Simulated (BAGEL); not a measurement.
**HF/6-31G(d) (density fitting with qzvpp-jkfit, spherical functions) run of C3H4ClF (SMILES C/C(F)=C\Cl)**

What is the electronic atomisation energy of C3H4ClF at HF/6-31G* (density fitting with qzvpp-jkfit, spherical functions)? 

Program for the calculation: BAGEL 1.2.2.

21 further runs of the same task are left out: 21 set aside as unsound or not needed.

## 1. The system as given

C3H4ClF: 9 atoms, total charge 0, spin state singlet. SMILES: `C/C(F)=C\Cl`. The shape is that of a GFN2-xTB optimisation.

Bond lengths: C1–C2 1.488 Å, C2–F3 1.352 Å, C2–C4 1.326 Å, C4–Cl5 1.714 Å, C1–H6 1.089 Å, C1–H7 1.086 Å, C1–H8 1.089 Å, C4–H9 1.077 Å. Some angles: C1–C2–F3 114.8°, C1–C2–C4 127.8°, F3–C2–C4 117.4°, C2–C4–Cl5 121.1°, C2–C1–H6 110.3°, C2–C1–H7 109.6°, C2–C1–H8 110.3°, C2–C4–H9 123.2°, Cl5–C4–H9 115.7°, H6–C1–H7 109.3°.

## 2. The energy at HF/6-31G(d) (density fitting with qzvpp-jkfit, spherical functions)

Input file hf.json:

```json
{ "bagel": [

{
  "title": "molecule",
  "basis": "6-31gs.json",
  "df_basis": "qzvpp-jkfit",
  "angstrom": true,
  "geometry": [
    { "atom": "C", "xyz": [      -0.140970,      -1.122640,      -0.219010 ] },
    { "atom": "C", "xyz": [       0.519750,       0.191320,       0.009940 ] },
    { "atom": "F", "xyz": [       1.869600,       0.167990,      -0.067980 ] },
    { "atom": "C", "xyz": [      -0.056480,       1.355560,       0.276800 ] },
    { "atom": "Cl", "xyz": [      -1.760720,       1.494330,       0.397310 ] },
    { "atom": "H", "xyz": [      -0.712410,      -1.417110,       0.659810 ] },
    { "atom": "H", "xyz": [       0.612040,      -1.877480,      -0.426680 ] },
    { "atom": "H", "xyz": [      -0.828690,      -1.058450,      -1.060600 ] },
    { "atom": "H", "xyz": [       0.497880,       2.266470,       0.430410 ] }
  ]
},

{ "title": "hf" },

{ "title": "print", "file": "orbitals.molden", "orbitals": true }

]}
```

The basis set 6-31G* is read from a file made from the Basis Set Exchange's data (not shown).

Run with:

```console
$ BAGEL_NUM_THREADS=1 BAGEL hf.json > hf.out
```

What it wrote:

```text
* using 1 threads per process

  ===============================================================
  ===============================================================

  *** Geometry ***

  { "atom" : "C", "xyz" : [     -0.266395,     -2.121482,     -0.413869 ] },
  { "atom" : "C", "xyz" : [      0.982185,      0.361542,      0.018784 ] },
  { "atom" : "F", "xyz" : [      3.533032,      0.317455,     -0.128464 ] },
  { "atom" : "C", "xyz" : [     -0.106732,      2.561637,      0.523076 ] },
  { "atom" : "Cl", "xyz" : [     -3.327279,      2.823874,      0.750807 ] },
  { "atom" : "H", "xyz" : [     -1.346260,     -2.677950,      1.246860 ] },
  { "atom" : "H", "xyz" : [      1.156588,     -3.547923,     -0.806308 ] },
  { "atom" : "H", "xyz" : [     -1.565997,     -2.000181,     -2.004244 ] },
  { "atom" : "H", "xyz" : [      0.940857,      4.283008,      0.813357 ] },

  Number of auxiliary basis functions:      502

  Since a DF basis is specified, we compute 2- and 3-index integrals:
    o Being stored without compression. Storage requirement is 0.027 GB

  Number of basis functions:       82
  Number of electrons      :       48

    * METHOD: MOLECULE                             0.22

  *** RHF ***

  === Nuclear Repulsion ===
   211.7019076763

      * DIIS with orbital gradients will be used.

  === RHF iteration (6-31gs.json) ===
      0       -674.69451990          0.01441730           0.06
      1       -674.79008660          0.00744601           0.06
      2       -674.81424009          0.00177812           0.06
      3       -674.81615194          0.00033436           0.06
      4       -674.81623467          0.00009532           0.06
      5       -674.81624446          0.00002586           0.06
      6       -674.81624539          0.00000857           0.06
      7       -674.81624546          0.00000329           0.06
      8       -674.81624547          0.00000118           0.06
      9       -674.81624548          0.00000049           0.06
     10       -674.81624548          0.00000018           0.06
     11       -674.81624548          0.00000007           0.06
     12       -674.81624548          0.00000003           0.06
     13       -674.81624548          0.00000001           0.06
     14       -674.81624548          0.00000001           0.05
    * SCF iteration converged.

    * Permanent dipole moment:
           (    0.023328,     0.389855,     0.077330) a.u.

    * METHOD: HF                                   0.99

    * METHOD: PRINT                                0.01

  ===============================================================
```

Run time: 1.4 s. Hardware: 1 thread of Arm Neoverse V2, shared host; peak memory 0.12 GiB.

## 3. The C atom at the same level

Input file input.json:

```json
{ "bagel" : [

{
  "title" : "molecule",
  "basis" : "6-31gs.json",
  "df_basis" : "qzvpp-jkfit",
  "angstrom" : true,
  "geometry" : [
    { "atom" : "C", "xyz" : [       0.000000,       0.000000,       0.000000 ] }
  ]
},

{ "title" : "uhf", "nopen" : 2 },

{ "title" : "print", "file" : "orbitals.molden", "orbitals" : true }

]}
```

The basis set 6-31G* is read from a file made from the Basis Set Exchange's data (not shown).

Run the same way, it converges to -37.68057 Eh (log not shown).

## 4. The Cl atom, same level

Input file job.json:

```json
{ "bagel" : [

{
  "title" : "molecule",
  "basis" : "6-31gs.json",
  "df_basis" : "qzvpp-jkfit",
  "angstrom" : true,
  "geometry" : [
    { "atom" : "Cl", "xyz" : [    0.000000,    0.000000,    0.000000 ] }
  ]
},
{ "title" : "uhf", "nopen" : 1 },
{ "title" : "print", "file" : "orbitals.molden", "orbitals" : true }

]}
```

The basis set 6-31G* is read from a file made from the Basis Set Exchange's data (not shown).

Run the same way, it converges to -459.44651 Eh (log not shown).

## 5. The F atom

Input file input.json:

```json
{ "bagel": [

{
  "title": "molecule",
  "basis": "6-31gs.json",
  "df_basis": "qzvpp-jkfit",
  "angstrom": "true",
  "geometry": [
    { "atom": "F", "xyz": [       0.000000,       0.000000,       0.000000 ] }
  ]
},

{ "title": "uhf", "nopen": 1 },

{ "title": "print", "file": "orbitals.molden", "orbitals": "true" }

]}
```

The basis set 6-31G* is read from a file made from the Basis Set Exchange's data (not shown).

Run the same way, it converges to -99.36340 Eh (log not shown).

## 6. The H atom at the same level

Input file hf.json:

```json
{ "bagel": [

{
  "title": "molecule",
  "basis": "6-31gs.json",
  "df_basis": "qzvpp-jkfit",
  "angstrom": true,
  "geometry": [
    { "atom": "H", "xyz": [       0.000000,       0.000000,       0.000000 ] }
  ]
},

{ "title": "uhf", "nopen": 1 },

{ "title": "print", "file": "orbitals.molden", "orbitals": true }

]}
```

The basis set 6-31G* is read from a file made from the Basis Set Exchange's data (not shown).

Run the same way, it converges to -0.49823 Eh (log not shown).

## 7. What came out

Level: HF/6-31G* (density fitting with qzvpp-jkfit, spherical functions).

| quantity | value |
| --- | --- |
| molecule: total energy | -674.81625 Eh |
| molecule: dipole moment | 1.01 D |
| molecule: HOMO energy | -9.69 eV |
| molecule: LUMO energy | 4.47 eV |
| molecule: HOMO–LUMO gap | 14.16 eV |
| C atom: total energy | -37.68057 Eh |
| C atom: dipole moment | 0.00 D |
| C atom: ⟨S²⟩ | 2.005 |
| Cl atom: total energy | -459.44651 Eh |
| Cl atom: dipole moment | 0.00 D |
| Cl atom: ⟨S²⟩ | 0.755 |
| F atom: total energy | -99.36340 Eh |
| F atom: dipole moment | 0.00 D |
| F atom: ⟨S²⟩ | 0.753 |
| H atom: total energy | -0.49823 Eh |
| H atom: dipole moment | 0.00 D |
| H atom: ⟨S²⟩ | 0.750 |
| electronic atomisation energy | 26.441 eV |

**Reading.** Taking the molecule apart into free atoms costs 26.44 eV (610 kcal/mol), before zero-point energy and without spin-orbit coupling. Hartree–Fock lacks the correlation of the bonding pairs, which as a rule makes this value much too low; in minimal bases other errors can mask that.
